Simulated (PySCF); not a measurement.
# CH₇FP₂Si: core binding energies at several levels of theory, part 2 of 4

PySCF 2.14.0. Atoms count from 0. The steps go on from the part before.

## Step 5: X-ray photoelectron lines: PBE0, X2C

The job: settings as JSON, then the geometry in Å.

```
{"job": {"kind": "xps", "xc": "PBE0"}, "charge": 0, "multiplicity": 1}
F      0.786939     2.372275    -0.088521
C     -0.331517     1.585432     0.096661
Si    -0.030314    -0.145832    -0.642223
P      1.881711    -1.063032     0.140628
P     -1.877569    -1.383215    -0.203347
H     -1.199999     2.067387    -0.387516
H     -0.550210     1.517135     1.177736
H      0.092896    -0.022547    -2.126148
H      1.487678    -0.887723     1.504608
H      2.570100     0.190463     0.086692
H     -1.491067    -1.652915     1.147154
H     -1.301319    -2.589733    -0.707063
```

With the program's defaults for keys left out, this is: delta-SCF UKS PBE0, pcX-2 on the ionised atom, pcseg-1 elsewhere, spin-free X2C.

Output:

```text
ground state, core basis on atom 0 (F), 148 functions
  cycle   1  E = -1115.91667323  |g| = 4.55e-01
  cycle   2  E = -1115.88338493  |g| = 6.82e-01
  cycle   3  E = -1115.95287479  |g| = 4.47e-02
  cycle   4  E = -1115.95326739  |g| = 1.58e-02
  cycle   5  E = -1115.95334051  |g| = 3.98e-03
  cycle   6  E = -1115.95334733  |g| = 8.72e-04
  cycle   7  E = -1115.95334665  |g| = 1.66e-04
  E(ground) = -1115.95360268 Eh
hole in F 1s of atom 0
  cycle   1  E = -1089.63297105  |g| = 2.60e+00
  cycle   2  E = -1088.38633641  |g| = 2.44e+00
  cycle   3  E = -1090.03126013  |g| = 8.92e-01
  cycle   4  E = -1090.51327350  |g| = 2.60e-01
  cycle   5  E = -1090.53832157  |g| = 7.29e-02
  cycle   6  E = -1090.54059658  |g| = 2.02e-02
  cycle   7  E = -1090.54091439  |g| = 3.71e-03
  cycle   8  E = -1090.54092620  |g| = 9.13e-04
  cycle   9  E = -1090.54092558  |g| = 2.97e-04
  E(ion) = -1090.54099839 Eh   <S^2> = 0.7556   hole on atom = 1.000   binding energy = 691.512 eV
ground state, core basis on atom 1 (C), 148 functions
  cycle   1  E = -1115.90498773  |g| = 8.12e-02
  cycle   2  E = -1115.90430751  |g| = 8.68e-02
  cycle   3  E = -1115.90549143  |g| = 1.79e-02
  cycle   4  E = -1115.90554478  |g| = 1.08e-03
  cycle   5  E = -1115.90554758  |g| = 1.77e-04
  E(ground) = -1115.90545884 Eh
hole in C 1s of atom 1
  cycle   1  E = -1104.60906935  |g| = 1.51e+00
  cycle   2  E = -1102.03653288  |g| = 2.40e+00
  cycle   3  E = -1104.88330769  |g| = 7.72e-01
  cycle   4  E = -1105.12407831  |g| = 3.61e-01
  cycle   5  E = -1105.16879906  |g| = 1.07e-01
  cycle   6  E = -1105.17256950  |g| = 2.46e-02
  cycle   7  E = -1105.17295852  |g| = 6.32e-03
  cycle   8  E = -1105.17298940  |g| = 2.45e-03
  cycle   9  E = -1105.17299429  |g| = 9.21e-04
  cycle  10  E = -1105.17299624  |g| = 3.25e-04
  E(ion) = -1105.17291145 Eh   <S^2> = 0.7654   hole on atom = 1.000   binding energy = 292.047 eV
ground state, core basis on atom 2 (Si), 159 functions
  cycle   1  E = -1115.96754971  |g| = 2.08e-01
  cycle   2  E = -1115.96754944  |g| = 3.23e-02
  cycle   3  E = -1115.96751318  |g| = 3.16e-02
  cycle   4  E = -1115.96772459  |g| = 4.51e-03
  cycle   5  E = -1115.96772981  |g| = 9.46e-04
  cycle   6  E = -1115.96772983  |g| = 6.13e-05
  E(ground) = -1115.96795730 Eh
hole in Si 1s of atom 2
  cycle   1  E = -1047.09022120  |g| = 4.39e+00
  cycle   2  E = -1047.17817290  |g| = 2.08e+00
  cycle   3  E = -1047.71761307  |g| = 8.40e-01
  cycle   4  E = -1048.13646203  |g| = 2.96e-01
  cycle   5  E = -1048.19018603  |g| = 7.93e-02
  cycle   6  E = -1048.19199253  |g| = 3.27e-02
  cycle   7  E = -1048.19241695  |g| = 3.19e-03
  cycle   8  E = -1048.19242292  |g| = 1.17e-03
  cycle   9  E = -1048.19242263  |g| = 3.08e-04
  E(ion) = -1048.19264597 Eh   <S^2> = 0.7522   hole on atom = 1.000   binding energy = 1844.260 eV
hole in Si 2p of atom 2
  cycle   1  E = -1111.70093171  |g| = 1.23e+00
  cycle   2  E = -1111.50292527  |g| = 1.15e+00
  cycle   3  E = -1111.99853757  |g| = 2.76e-01
  cycle   4  E = -1112.04770053  |g| = 8.33e-02
  cycle   5  E = -1112.05059387  |g| = 4.15e-02
  cycle   6  E = -1112.05127899  |g| = 3.23e-03
  cycle   7  E = -1112.05128606  |g| = 1.07e-03
  cycle   8  E = -1112.05128757  |g| = 5.61e-04
  cycle   9  E = -1112.05128778  |g| = 1.99e-04
  E(ion) = -1112.05150394 Eh   <S^2> = 0.7543   hole on atom = 1.002   binding energy = 106.572 eV
  2p3/2 = 106.346 eV   2p1/2 = 106.962 eV
ground state, core basis on atom 3 (P), 159 functions
  cycle   1  E = -1115.99595186  |g| = 2.42e-01
  cycle   2  E = -1115.99602492  |g| = 2.34e-02
  cycle   3  E = -1115.99603799  |g| = 1.49e-02
  cycle   4  E = -1115.99607597  |g| = 3.82e-03
  cycle   5  E = -1115.99608221  |g| = 6.44e-04
  cycle   6  E = -1115.99608033  |g| = 9.79e-05
  E(ground) = -1115.99613055 Eh
hole in P 1s of atom 3
  cycle   1  E = -1035.93177575  |g| = 4.76e+00
  cycle   2  E = -1036.08340648  |g| = 2.07e+00
  cycle   3  E = -1036.66163568  |g| = 7.94e-01
  cycle   4  E = -1037.04224890  |g| = 2.39e-01
  cycle   5  E = -1037.07938556  |g| = 6.48e-02
  cycle   6  E = -1037.08124589  |g| = 2.51e-02
  cycle   7  E = -1037.08147092  |g| = 7.54e-03
  cycle   8  E = -1037.08149582  |g| = 1.26e-03
  cycle   9  E = -1037.08149702  |g| = 4.89e-04
  E(ion) = -1037.08145550 Eh   <S^2> = 0.7519   hole on atom = 1.000   binding energy = 2147.378 eV
hole in P 2p of atom 3
  cycle   1  E = -1110.60633844  |g| = 1.36e+00
  cycle   2  E = -1110.54345528  |g| = 1.09e+00
  cycle   3  E = -1110.95686281  |g| = 2.19e-01
  cycle   4  E = -1110.98928312  |g| = 7.91e-02
  cycle   5  E = -1110.99337658  |g| = 2.57e-02
  cycle   6  E = -1110.99372618  |g| = 5.56e-03
  cycle   7  E = -1110.99373808  |g| = 1.59e-03
  cycle   8  E = -1110.99373760  |g| = 6.40e-04
  cycle   9  E = -1110.99373991  |g| = 1.71e-04
  E(ion) = -1110.99373262 Eh   <S^2> = 0.7528   hole on atom = 1.002   binding energy = 136.122 eV
  2p3/2 = 135.884 eV   2p1/2 = 136.765 eV
```

Run time: 85 s. Hardware: 1 thread of Arm Neoverse N1, shared host; peak memory 0.66 GiB.

The holes in one table. −ε is the ground-state orbital energy:

```csv
hole,stands for,environment,ΔSCF (eV; 2p as the shell's mean),−ε (eV),⟨S²⟩
F1s on F0,F0,fluorine on an sp3 carbon,691.51,674.4,0.756
C1s on C1,C1,sp3 CH2 bonded to F and Si,292.05,280.4,0.765
Si1s on Si2,Si2,"silicon bonded to C, 2 P, H",1844.26,1807.2,0.752
Si2p on Si2,Si2,"silicon bonded to C, 2 P, H",106.55,100.1,0.754
P1s on P3,"P3, P4","phosphorus bonded to Si, 2 H",2147.38,2106.5,0.752
P2p on P3,"P3, P4","phosphorus bonded to Si, 2 H",136.18,129.0,0.753
```

Each hole run stands for the others of its class of like atoms.

With the spin-orbit splitting: Si2 2p3/2 106.35, 2p1/2 106.96 eV; P3 2p3/2 135.88, 2p1/2 136.77 eV. The table gives each 2p level as the mean over the whole 2p shell (two parts 2p3/2, one part 2p1/2), which differs a little from the single hole in the log.

## Step 6: X-ray photoelectron lines: PBE, X2C

The job, as its differences from that of step 5:

```diff
@@ -1,2 +1,2 @@
-{"job": {"kind": "xps", "xc": "PBE0"}, "charge": 0, "multiplicity": 1}
+{"job": {"kind": "xps", "xc": "PBE"}, "charge": 0, "multiplicity": 1}
 F      0.786939     2.372275    -0.088521
```

Method: delta-SCF UKS PBE, pcX-2 on the ionised atom, pcseg-1 elsewhere, spin-free X2C.

Output:

```text
ground state, core basis on atom 0 (F), 148 functions
  cycle   1  E = -1115.82430767  |g| = 4.81e-01
  cycle   2  E = -1115.73066131  |g| = 9.28e-01
  cycle   3  E = -1115.86499459  |g| = 9.84e-02
  cycle   4  E = -1115.86701553  |g| = 3.67e-02
  cycle   5  E = -1115.86736214  |g| = 9.11e-03
  cycle   6  E = -1115.86737854  |g| = 3.03e-03
  cycle   7  E = -1115.86738304  |g| = 4.23e-04
  E(ground) = -1115.86772124 Eh
hole in F 1s of atom 0
  cycle   1  E = -1089.55193179  |g| = 2.61e+00
  cycle   2  E = -1087.64815512  |g| = 2.78e+00
  cycle   3  E = -1089.50734944  |g| = 1.18e+00
  cycle   4  E = -1090.37629588  |g| = 4.29e-01
  cycle   5  E = -1090.45021858  |g| = 1.48e-01
  cycle   6  E = -1090.45997808  |g| = 6.86e-02
  cycle   7  E = -1090.46390790  |g| = 6.69e-03
  cycle   8  E = -1090.46393804  |g| = 2.82e-03
  cycle   9  E = -1090.46394350  |g| = 4.34e-04
  E(ion) = -1090.46402297 Eh   <S^2> = 0.7547   hole on atom = 1.000   binding energy = 691.270 eV
ground state, core basis on atom 1 (C), 148 functions
  cycle   1  E = -1115.81931140  |g| = 8.78e-02
  cycle   2  E = -1115.81783653  |g| = 1.05e-01
  cycle   3  E = -1115.81954304  |g| = 3.74e-02
  cycle   4  E = -1115.81978699  |g| = 3.34e-03
  cycle   5  E = -1115.81979218  |g| = 5.08e-04
  cycle   6  E = -1115.81979024  |g| = 1.08e-04
  E(ground) = -1115.81966284 Eh
hole in C 1s of atom 1
  cycle   1  E = -1104.53872019  |g| = 1.52e+00
  cycle   2  E = -1100.97400277  |g| = 2.79e+00
  cycle   3  E = -1104.61894289  |g| = 9.97e-01
  cycle   4  E = -1105.00098631  |g| = 5.41e-01
  cycle   5  E = -1105.09002569  |g| = 1.86e-01
  cycle   6  E = -1105.10203407  |g| = 6.34e-02
  cycle   7  E = -1105.10490225  |g| = 1.22e-02
  cycle   8  E = -1105.10500575  |g| = 5.19e-03
  cycle   9  E = -1105.10502763  |g| = 9.04e-04
  cycle  10  E = -1105.10502611  |g| = 3.77e-04
  E(ion) = -1105.10490858 Eh   <S^2> = 0.7625   hole on atom = 1.000   binding energy = 291.563 eV
ground state, core basis on atom 2 (Si), 159 functions
  cycle   1  E = -1115.88219419  |g| = 2.67e-01
  cycle   2  E = -1115.88194433  |g| = 5.56e-02
  cycle   3  E = -1115.88129898  |g| = 7.32e-02
  cycle   4  E = -1115.88243991  |g| = 1.17e-02
  cycle   5  E = -1115.88246101  |g| = 3.06e-03
  cycle   6  E = -1115.88246379  |g| = 2.71e-04
  E(ground) = -1115.88275331 Eh
hole in Si 1s of atom 2
  cycle   1  E = -1047.04022373  |g| = 4.42e+00
  cycle   2  E = -1046.19847725  |g| = 2.66e+00
  cycle   3  E = -1046.74580358  |g| = 1.36e+00
  cycle   4  E = -1047.94283260  |g| = 5.81e-01
  cycle   5  E = -1048.12596401  |g| = 2.51e-01
  cycle   6  E = -1048.14575395  |g| = 1.10e-01
  cycle   7  E = -1048.15041779  |g| = 1.99e-02
  cycle   8  E = -1048.15071289  |g| = 7.34e-03
  cycle   9  E = -1048.15074218  |g| = 1.70e-03
  cycle  10  E = -1048.15074457  |g| = 4.63e-04
  E(ion) = -1048.15103704 Eh   <S^2> = 0.7517   hole on atom = 1.000   binding energy = 1843.074 eV
hole in Si 2p of atom 2
  cycle   1  E = -1111.62673168  |g| = 1.24e+00
  cycle   2  E = -1110.81823396  |g| = 1.61e+00
  cycle   3  E = -1111.82458636  |g| = 4.69e-01
  cycle   4  E = -1111.96220930  |g| = 1.84e-01
  cycle   5  E = -1111.97443475  |g| = 1.07e-01
  cycle   6  E = -1111.97952636  |g| = 1.21e-02
  cycle   7  E = -1111.97960603  |g| = 3.99e-03
  cycle   8  E = -1111.97961497  |g| = 1.68e-03
  cycle   9  E = -1111.97961701  |g| = 3.36e-04
  E(ion) = -1111.97990353 Eh   <S^2> = 0.7525   hole on atom = 1.002   binding energy = 106.202 eV
  2p3/2 = 105.969 eV   2p1/2 = 106.593 eV
ground state, core basis on atom 3 (P), 159 functions
  cycle   1  E = -1115.91086369  |g| = 3.09e-01
  cycle   2  E = -1115.91088356  |g| = 4.08e-02
  cycle   3  E = -1115.91070340  |g| = 3.83e-02
  cycle   4  E = -1115.91107155  |g| = 1.14e-02
  cycle   5  E = -1115.91111193  |g| = 1.87e-03
  cycle   6  E = -1115.91111264  |g| = 4.66e-04
  E(ground) = -1115.91115262 Eh
hole in P 1s of atom 3
  cycle   1  E = -1035.88513472  |g| = 4.79e+00
  cycle   2  E = -1032.96052671  |g| = 3.07e+00
  cycle   3  E = -1023.97424833  |g| = 2.91e+00
  cycle   4  E = -1036.76336490  |g| = 5.58e-01
  cycle   5  E = -1036.79323296  |g| = 6.61e-01
  cycle   6  E = -1037.03455002  |g| = 1.65e-01
  cycle   7  E = -1037.03791248  |g| = 1.04e-01
  cycle   8  E = -1037.04346841  |g| = 1.93e-02
  cycle   9  E = -1037.04367451  |g| = 1.14e-02
  cycle  10  E = -1037.04374893  |g| = 2.02e-03
  cycle  11  E = -1037.04375344  |g| = 5.22e-04
  cycle  12  E = -1037.04375333  |g| = 1.08e-04
  E(ion) = -1037.04367845 Eh   <S^2> = 0.7514   hole on atom = 1.000   binding energy = 2146.093 eV
hole in P 2p of atom 3
  cycle   1  E = -1110.53310565  |g| = 1.38e+00
  cycle   2  E = -1108.16296814  |g| = 2.05e+00
  cycle   3  E = -1110.51426960  |g| = 7.11e-01
  cycle   4  E = -1110.91200511  |g| = 1.47e-01
  cycle   5  E = -1110.91953612  |g| = 7.37e-02
  cycle   6  E = -1110.92314215  |g| = 2.45e-02
  cycle   7  E = -1110.92345337  |g| = 1.01e-02
  cycle   8  E = -1110.92350656  |g| = 3.22e-03
  cycle   9  E = -1110.92350787  |g| = 1.27e-03
  cycle  10  E = -1110.92351017  |g| = 2.84e-04
  E(ion) = -1110.92347979 Eh   <S^2> = 0.7517   hole on atom = 1.002   binding energy = 135.721 eV
  2p3/2 = 135.490 eV   2p1/2 = 136.381 eV
```

Wall time 42 s (1 thread of Arm Neoverse N1, shared host); peak memory 0.54 GiB.

The holes in one table. −ε is the ground-state orbital energy:

```csv
hole,stands for,environment,ΔSCF (eV; 2p as the shell's mean),−ε (eV),⟨S²⟩
F1s on F0,F0,fluorine on an sp3 carbon,691.27,660.4,0.755
C1s on C1,C1,sp3 CH2 bonded to F and Si,291.56,271.1,0.762
Si1s on Si2,Si2,"silicon bonded to C, 2 P, H",1843.07,1784.0,0.752
Si2p on Si2,Si2,"silicon bonded to C, 2 P, H",106.18,94.5,0.753
P1s on P3,"P3, P4","phosphorus bonded to Si, 2 H",2146.09,2081.5,0.751
P2p on P3,"P3, P4","phosphorus bonded to Si, 2 H",135.79,122.9,0.752
```

Each hole run stands for the others of its class of like atoms.

With the spin-orbit splitting: Si2 2p3/2 105.97, 2p1/2 106.59 eV; P3 2p3/2 135.49, 2p1/2 136.38 eV. The table gives each 2p level as the mean over the whole 2p shell (two parts 2p3/2, one part 2p1/2), which differs a little from the single hole in the log.

## Step 7: Core holes by ΔSCF: HF, X2C

The job, as its differences from that of step 6:

```diff
@@ -1,2 +1,2 @@
-{"job": {"kind": "xps", "xc": "PBE"}, "charge": 0, "multiplicity": 1}
+{"job": {"kind": "xps", "xc": "HF"}, "charge": 0, "multiplicity": 1}
 F      0.786939     2.372275    -0.088521
```

With the program's defaults for keys left out, this is: delta-SCF UKS HF, pcX-2 on the ionised atom, pcseg-1 elsewhere, spin-free X2C.

Output:

```text
ground state, core basis on atom 0 (F), 148 functions
  cycle   1  E = -1113.77687141  |g| = 5.61e-01
  cycle   2  E = -1113.85188064  |g| = 3.31e-01
  cycle   3  E = -1113.87101111  |g| = 6.13e-02
  cycle   4  E = -1113.87274685  |g| = 1.67e-02
  cycle   5  E = -1113.87289092  |g| = 4.39e-03
  cycle   6  E = -1113.87290409  |g| = 1.18e-03
  cycle   7  E = -1113.87290516  |g| = 2.67e-04
  E(ground) = -1113.87290516 Eh
hole in F 1s of atom 0
  cycle   1  E = -1087.56242800  |g| = 2.56e+00
  cycle   2  E = -1088.23390927  |g| = 1.17e+00
  cycle   3  E = -1088.45985261  |g| = 8.37e-02
  cycle   4  E = -1088.46182644  |g| = 1.84e-02
  cycle   5  E = -1088.46207477  |g| = 8.31e-03
  cycle   6  E = -1088.46212883  |g| = 2.52e-03
  cycle   7  E = -1088.46213531  |g| = 8.18e-04
  cycle   8  E = -1088.46213630  |g| = 2.87e-04
  E(ion) = -1088.46213630 Eh   <S^2> = 0.7618   hole on atom = 1.000   binding energy = 691.462 eV
ground state, core basis on atom 1 (C), 148 functions
  cycle   1  E = -1113.82246534  |g| = 5.38e-02
  cycle   2  E = -1113.82274795  |g| = 3.16e-02
  cycle   3  E = -1113.82289984  |g| = 2.85e-03
  cycle   4  E = -1113.82290219  |g| = 5.35e-04
  cycle   5  E = -1113.82290237  |g| = 1.35e-04
  E(ground) = -1113.82290237 Eh
hole in C 1s of atom 1
  cycle   1  E = -1102.50903523  |g| = 1.48e+00
  cycle   2  E = -1102.84226157  |g| = 8.28e-01
  cycle   3  E = -1103.06022116  |g| = 1.49e-01
  cycle   4  E = -1103.06826106  |g| = 4.75e-02
  cycle   5  E = -1103.06934940  |g| = 1.83e-02
  cycle   6  E = -1103.06994454  |g| = 1.12e-02
  cycle   7  E = -1103.07031964  |g| = 5.06e-03
  cycle   8  E = -1103.07039959  |g| = 2.31e-03
  cycle   9  E = -1103.07041336  |g| = 1.25e-03
  cycle  10  E = -1103.07041757  |g| = 5.11e-04
  cycle  11  E = -1103.07041825  |g| = 1.68e-04
  E(ion) = -1103.07041825 Eh   <S^2> = 0.7980   hole on atom = 1.000   binding energy = 292.590 eV
ground state, core basis on atom 2 (Si), 159 functions
  cycle   1  E = -1113.88645650  |g| = 7.29e-02
  cycle   2  E = -1113.88665984  |g| = 7.74e-03
  cycle   3  E = -1113.88667256  |g| = 2.49e-03
  cycle   4  E = -1113.88667455  |g| = 7.67e-04
  cycle   5  E = -1113.88667484  |g| = 2.06e-04
  E(ground) = -1113.88667484 Eh
hole in Si 1s of atom 2
  cycle   1  E = -1044.92162657  |g| = 4.32e+00
  cycle   2  E = -1045.83671782  |g| = 1.07e+00
  cycle   3  E = -1045.98969934  |g| = 1.41e-01
  cycle   4  E = -1045.99913768  |g| = 3.92e-02
  cycle   5  E = -1046.00001744  |g| = 8.65e-03
  cycle   6  E = -1046.00009970  |g| = 4.42e-03
  cycle   7  E = -1046.00012997  |g| = 2.10e-03
  cycle   8  E = -1046.00014510  |g| = 1.14e-03
  cycle   9  E = -1046.00015133  |g| = 4.69e-04
  E(ion) = -1046.00015133 Eh   <S^2> = 0.7563   hole on atom = 1.000   binding energy = 1847.286 eV
hole in Si 2p of atom 2
  cycle   1  E = -1109.63393693  |g| = 1.22e+00
  cycle   2  E = -1109.90949134  |g| = 4.75e-01
  cycle   3  E = -1109.97541842  |g| = 5.14e-02
  cycle   4  E = -1109.97725085  |g| = 2.07e-02
  cycle   5  E = -1109.97760811  |g| = 8.19e-03
  cycle   6  E = -1109.97770287  |g| = 4.58e-03
  cycle   7  E = -1109.97775160  |g| = 2.18e-03
  cycle   8  E = -1109.97776793  |g| = 8.42e-04
  cycle   9  E = -1109.97777037  |g| = 3.06e-04
  E(ion) = -1109.97777037 Eh   <S^2> = 0.7624   hole on atom = 1.002   binding energy = 106.367 eV
  2p3/2 = 106.178 eV   2p1/2 = 106.773 eV
ground state, core basis on atom 3 (P), 159 functions
  cycle   1  E = -1113.91345534  |g| = 8.38e-02
  cycle   2  E = -1113.91362442  |g| = 6.93e-03
  cycle   3  E = -1113.91363368  |g| = 1.77e-03
  cycle   4  E = -1113.91363487  |g| = 6.40e-04
  cycle   5  E = -1113.91363514  |g| = 2.22e-04
  E(ground) = -1113.91363514 Eh
hole in P 1s of atom 3
  cycle   1  E = -1033.74938563  |g| = 4.68e+00
  cycle   2  E = -1034.74289847  |g| = 1.08e+00
  cycle   3  E = -1034.86889680  |g| = 1.07e-01
  cycle   4  E = -1034.87232839  |g| = 1.94e-02
  cycle   5  E = -1034.87253952  |g| = 5.44e-03
  cycle   6  E = -1034.87257991  |g| = 3.00e-03
  cycle   7  E = -1034.87259501  |g| = 1.77e-03
  cycle   8  E = -1034.87260377  |g| = 9.31e-04
  cycle   9  E = -1034.87260661  |g| = 4.24e-04
  E(ion) = -1034.87260661 Eh   <S^2> = 0.7550   hole on atom = 1.000   binding energy = 2150.816 eV
hole in P 2p of atom 3
  cycle   1  E = -1108.53401690  |g| = 1.34e+00
  cycle   2  E = -1108.86643933  |g| = 4.76e-01
  cycle   3  E = -1108.91219132  |g| = 2.93e-02
  cycle   4  E = -1108.91284024  |g| = 1.14e-02
  cycle   5  E = -1108.91297632  |g| = 5.42e-03
  cycle   6  E = -1108.91302958  |g| = 2.98e-03
  cycle   7  E = -1108.91304584  |g| = 1.99e-03
  cycle   8  E = -1108.91304976  |g| = 1.35e-03
  cycle   9  E = -1108.91305116  |g| = 6.45e-04
  cycle  10  E = -1108.91305224  |g| = 2.42e-04
  E(ion) = -1108.91305224 Eh   <S^2> = 0.7604   hole on atom = 1.002   binding energy = 136.073 eV
  2p3/2 = 135.800 eV   2p1/2 = 136.652 eV
```

It took 53 s on 1 thread of Arm Neoverse N1, shared host; peak memory 0.54 GiB.

Binding energies by hole, beside the orbital energy of the ground state; the difference holds orbital relaxation and, for a density functional, its self-interaction error:

```csv
hole,stands for,environment,ΔSCF (eV; 2p as the shell's mean),−ε (eV),⟨S²⟩
F1s on F0,F0,fluorine on an sp3 carbon,691.46,715.9,0.762
C1s on C1,C1,sp3 CH2 bonded to F and Si,292.59,307.9,0.798
Si1s on Si2,Si2,"silicon bonded to C, 2 P, H",1847.29,1876.6,0.756
Si2p on Si2,Si2,"silicon bonded to C, 2 P, H",106.38,115.7,0.762
P1s on P3,"P3, P4","phosphorus bonded to Si, 2 H",2150.82,2181.4,0.755
P2p on P3,"P3, P4","phosphorus bonded to Si, 2 H",136.08,146.4,0.760
```

Each hole run stands for the others of its class of like atoms.

With the spin-orbit splitting: Si2 2p3/2 106.18, 2p1/2 106.77 eV; P3 2p3/2 135.80, 2p1/2 136.65 eV. The table gives each 2p level as the mean over the whole 2p shell (two parts 2p3/2, one part 2p1/2), which differs a little from the single hole in the log.

(Continued in part 3 of 4.)
